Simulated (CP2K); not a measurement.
# CH6F2GeSi (SMILES F[SiH](F)[CH2][GeH3]): MNDO

Aim: the vertical ionisation energy of CH6F2GeSi at MNDO, from 2 runs. 

The results are computed with CP2K 2026.2.

3 further runs of the same task are left out: 1 that didn't finish, 2 set aside as unsound or not needed.

### 1 The molecule

CH6F2GeSi: 11 atoms, total charge 0, spin state singlet. As SMILES, `F[SiH](F)[CH2][GeH3]`. Geometry: a rough force-field guess. This is one conformer, not always the lowest.

Bond lengths: F1–Si2 1.646 Å, Si2–F3 1.697 Å, Si2–C4 1.918 Å, C4–Ge5 1.882 Å, Si2–H6 1.456 Å, C4–H7 1.125 Å, C4–H8 1.121 Å, Ge5–H9 1.600 Å, Ge5–H10 1.530 Å, Ge5–H11 1.523 Å. Some angles: F1–Si2–F3 110.4°, F1–Si2–C4 110.3°, F3–Si2–C4 109.4°, Si2–C4–Ge5 110.2°, F1–Si2–H6 108.8°, F3–Si2–H6 109.1°, C4–Si2–H6 108.7°, Si2–C4–H7 106.6°, Si2–C4–H8 107.2°, Ge5–C4–H7 112.0°.

### 2 Energy and forces at MNDO

The input, run.inp:

```
&GLOBAL
  PROJECT run
  RUN_TYPE ENERGY_FORCE
  PRINT_LEVEL MEDIUM
&END GLOBAL

&FORCE_EVAL
  METHOD Quickstep
  &DFT
    CHARGE 0
    MULTIPLICITY 1
    &QS
      METHOD MNDO
      EPS_DEFAULT 1.0E-10
      &SE
        &COULOMB
          CUTOFF [angstrom] 50
          RC_RANGE [angstrom] 0
        &END COULOMB
        &EXCHANGE
          CUTOFF [angstrom] 50
          RC_RANGE [angstrom] 0
        &END EXCHANGE
      &END SE
    &END QS
    &POISSON
      PERIODIC NONE
      POISSON_SOLVER ANALYTIC
    &END POISSON
    &SCF
      SCF_GUESS ATOMIC
      EPS_SCF 1.0E-07
      MAX_SCF 150
      ADDED_MOS 4
      &DIAGONALIZATION
        ALGORITHM STANDARD
      &END DIAGONALIZATION
      &MIXING
        METHOD DIRECT_P_MIXING
        ALPHA 0.4
      &END MIXING
    &END SCF
    &PRINT
      &MOMENTS
        PERIODIC F
        REFERENCE COM
        MAX_MOMENT 1
      &END MOMENTS
      &MO ON
        ENERGIES T
        OCCUPATION_NUMBERS T
        NDIGITS 6
        &EACH
          QS_SCF 0
        &END EACH
        ADD_LAST NUMERIC
      &END MO
      &HIRSHFELD OFF
      &END HIRSHFELD
    &END PRINT
  &END DFT
  &SUBSYS
    &CELL
      ABC [angstrom] 17.5 14.7 15.2
      PERIODIC NONE
    &END CELL
    &COORD
      F     -2.948800    -0.352000     0.030200
      Si    -1.434600    -0.212400    -0.598800
      F     -1.366200     1.082500    -1.693200
      C     -0.153800     0.066700     0.801500
      Ge     1.587400     0.115300     0.087800
      H     -1.101300    -1.445300    -1.297100
      H     -0.286300    -0.779300     1.531400
      H     -0.423300     1.028700     1.310800
      H      2.583700     0.353200     1.317000
      H      1.709700     1.297200    -0.876500
      H      1.898900    -1.211600    -0.592500
    &END COORD
    &TOPOLOGY
      &CENTER_COORDINATES
      &END CENTER_COORDINATES
    &END TOPOLOGY
  &END SUBSYS
  &PRINT
    &FORCES ON
    &END FORCES
  &END PRINT
&END FORCE_EVAL
```

The run is started by

```
$ OMP_NUM_THREADS=1 cp2k.psmp -i run.inp > run.out 2>&1
```

The log of the run, shortened:

```text
CP2K| version string:                                       CP2K version 2026.2
[...]
 GLOBAL| Method name                                                        CP2K
[...]
 GLOBAL| Run type                                                   ENERGY_FORCE
[...]
                             - Atoms:                                         11
[...]
                             - Spherical basis functions:                     26
[...]
 Number of electrons:                                                         32
[...]
     1 P_Mix/Diag. 0.40E+00    0.0     0.74149349       -43.5078429400 -4.35E+01
[...]
    20 DIIS/Diag.  0.37E-07    0.0     0.00000007       -49.3617939368 -5.68E-14
  *** SCF run converged in    20 steps ***
  Core-core repulsion energy [eV]:                           2186.01181140911649
  Core Hamiltonian energy [eV]:                             -2214.85938486496434
  Two-electron integral energy [eV]:                        -2628.71029841255540
  Electronic energy [eV]:                                   -3529.21453407124227
  Total energy [eV]:                                        -1343.20272266212510
  Atomic reference energy [eV]:                              1335.58043710317293
  Heat of formation [kcal/mol]:                              -175.77409464715677
[...]
 SE_DIPOLE| Moment [Debye]         -1.14879777       1.26041485      -0.44567152
 SE_DIPOLE| Derivative [a.u.]       0.00000000       0.00000000       0.00000000
 ENERGY| Total FORCE_EVAL ( QS ) energy [hartree]            -49.361793936786242
 FORCES| Atomic forces [hartree/bohr]
 FORCES|   Atom     x               y               z               |f|
 FORCES|      1  3.87625318E-02  1.18299778E-02 -2.28882000E-02   4.65440861E-02
 FORCES|      2  2.76391311E-03  1.91323039E-02 -3.30170890E-03   1.96108528E-02
 FORCES|      3 -1.36994900E-02 -5.28334761E-02  4.69637886E-02   7.20045114E-02
 FORCES|      4 -4.63178295E-02 -6.15530299E-03 -2.70807263E-02   5.40055074E-02
 FORCES|      5  4.09426557E-02  8.96065458E-03  1.83547450E-02   4.57546833E-02
 FORCES|      6 -8.91228583E-03  2.45225685E-02  1.02162678E-02   2.80206590E-02
 FORCES|      7  2.63103970E-03  1.47734285E-02 -7.49577425E-03   1.67738842E-02
 FORCES|      8  4.64356263E-03 -1.32934265E-02 -2.04757868E-03   1.42292108E-02
 FORCES|      9 -1.73223777E-02 -5.50790622E-03 -2.51239359E-02   3.10099009E-02
 FORCES|     10 -5.64025692E-04 -1.27246497E-02  7.90601307E-03   1.49913267E-02
 FORCES|     11 -2.92769420E-03  1.12958283E-02  4.49710965E-03   1.25056438E-02
 FORCES| Sum     5.48172618E-16 -1.60982339E-15 -2.22044605E-16
 FORCES| Total atomic force                                       1.71503013E-15
[...]
```

Run time: 0.42 s. Hardware: 1 thread of Arm Neoverse N1, shared host; peak memory 0.14 GiB.

### 3 The doublet cation at the same level

The input, qs.inp:

```
&GLOBAL
  PROJECT qs
  RUN_TYPE ENERGY_FORCE
  PRINT_LEVEL MEDIUM
&END GLOBAL

&FORCE_EVAL
  METHOD QS
  &DFT
    CHARGE 1
    MULTIPLICITY 2
    UKS T
    &QS
      METHOD MNDO
      EPS_DEFAULT 1.0E-10
      &SE
        &COULOMB
          CUTOFF [angstrom] 50
          RC_RANGE [angstrom] 0
        &END COULOMB
        &EXCHANGE
          CUTOFF [angstrom] 50
          RC_RANGE [angstrom] 0
        &END EXCHANGE
      &END SE
    &END QS
    ! isolated system
    &POISSON
      PERIODIC NONE
      POISSON_SOLVER ANALYTIC
    &END POISSON
    &SCF
      SCF_GUESS ATOMIC
      EPS_SCF 1.0E-07
      MAX_SCF 80
      ADDED_MOS 4
      &DIAGONALIZATION
        ALGORITHM STANDARD
      &END DIAGONALIZATION
      &MIXING
        METHOD DIRECT_P_MIXING
        ALPHA 0.4
      &END MIXING
    &END SCF
    ! extra output
    &PRINT
      &MOMENTS
        PERIODIC F
        REFERENCE COM
        MAX_MOMENT 1
      &END MOMENTS
      &MO ON
        ENERGIES T
        OCCUPATION_NUMBERS T
        NDIGITS 6
        &EACH
          QS_SCF 0
        &END EACH
        ADD_LAST NUMERIC
      &END MO
      &HIRSHFELD OFF
      &END HIRSHFELD
    &END PRINT
  &END DFT
  &SUBSYS
    ! vacuum box
    &CELL
      ABC 17.5 14.7 15.2
      PERIODIC NONE
    &END CELL
    &COORD
      F     -2.948800    -0.352000     0.030200
      Si    -1.434600    -0.212400    -0.598800
      F     -1.366200     1.082500    -1.693200
      C     -0.153800     0.066700     0.801500
      Ge     1.587400     0.115300     0.087800
      H     -1.101300    -1.445300    -1.297100
      H     -0.286300    -0.779300     1.531400
      H     -0.423300     1.028700     1.310800
      H      2.583700     0.353200     1.317000
      H      1.709700     1.297200    -0.876500
      H      1.898900    -1.211600    -0.592500
    &END COORD
    &TOPOLOGY
      &CENTER_COORDINATES
      &END CENTER_COORDINATES
    &END TOPOLOGY
  &END SUBSYS
  ! extra output
  &PRINT
    &FORCES ON
    &END FORCES
  &END PRINT
&END FORCE_EVAL
```

The run is started by

```
$ OMP_NUM_THREADS=1 cp2k.psmp qs.inp > qs.out
```

The log of the run, shortened:

```text
CP2K| version string:                                       CP2K version 2026.2
[...]
 GLOBAL| Method name                                                        CP2K
[...]
 GLOBAL| Run type                                                   ENERGY_FORCE
[...]
                             - Atoms:                                         11
[...]
                             - Spherical basis functions:                     26
[...]
 Number of electrons:                                                         16
[...]
     1 P_Mix/Diag. 0.40E+00    0.0     0.37208247       -43.0165271306 -4.30E+01
[...]
    71 DIIS/Diag.  0.74E-07    0.0     0.00000010       -48.9706969448 -6.39E-14
  *** SCF run converged in    71 steps ***
  Core-core repulsion energy [eV]:                           2186.01181140911649
  Core Hamiltonian energy [eV]:                             -2186.23462437868375
  Two-electron integral energy [eV]:                        -2664.67523863552378
  Electronic energy [eV]:                                   -3518.57224369644609
  Total energy [eV]:                                        -1332.56043228732915
  Atomic reference energy [eV]:                              1335.58043710317293
  Heat of formation [kcal/mol]:                                69.64297102613504
[...]
 SE_DIPOLE| Moment [Debye]         -0.98541285       1.99707669      -2.41696700
 SE_DIPOLE| Derivative [a.u.]       0.00000000       0.00000000       0.00000000
 ENERGY| Total FORCE_EVAL ( QS ) energy [hartree]            -48.970696944773870
[...]
```

Wall time 0.64 s (1 thread of Arm Neoverse N1, shared host); peak memory 0.14 GiB.

### 4 Results

At MNDO:

| quantity | value |
| --- | --- |
| singlet CH6F2GeSi: total energy | -49.36179 Eh |
| singlet CH6F2GeSi: dipole moment | 1.76 D |
| singlet CH6F2GeSi: HOMO energy | -11.09 eV |
| singlet CH6F2GeSi: LUMO energy | 1.28 eV |
| singlet CH6F2GeSi: HOMO–LUMO gap | 12.37 eV |
| singlet CH6F2GeSi: heat of formation at this unrelaxed shape | -175.8 kcal/mol |
| singlet CH6F2GeSi: largest force on an atom | 3.703 eV/Å |
| doublet cation: total energy | -48.97070 Eh |
| doublet cation: HOMO energy (highest over α and β) | -16.43 eV |
| doublet cation: LUMO energy (lowest over α and β) | -10.14 eV |
| doublet cation: heat of formation at this unrelaxed shape | 69.6 kcal/mol |
| doublet cation: largest force on an atom | 4.994 eV/Å |
| vertical ionisation energy (to the doublet cation) | 10.642 eV |

What this shows: The vertical ionisation energy comes to 10.64 eV (245 kcal/mol). The largest force (singlet CH6F2GeSi) is 3.70 eV/Å: the shape isn't a stationary point for this species at this level.
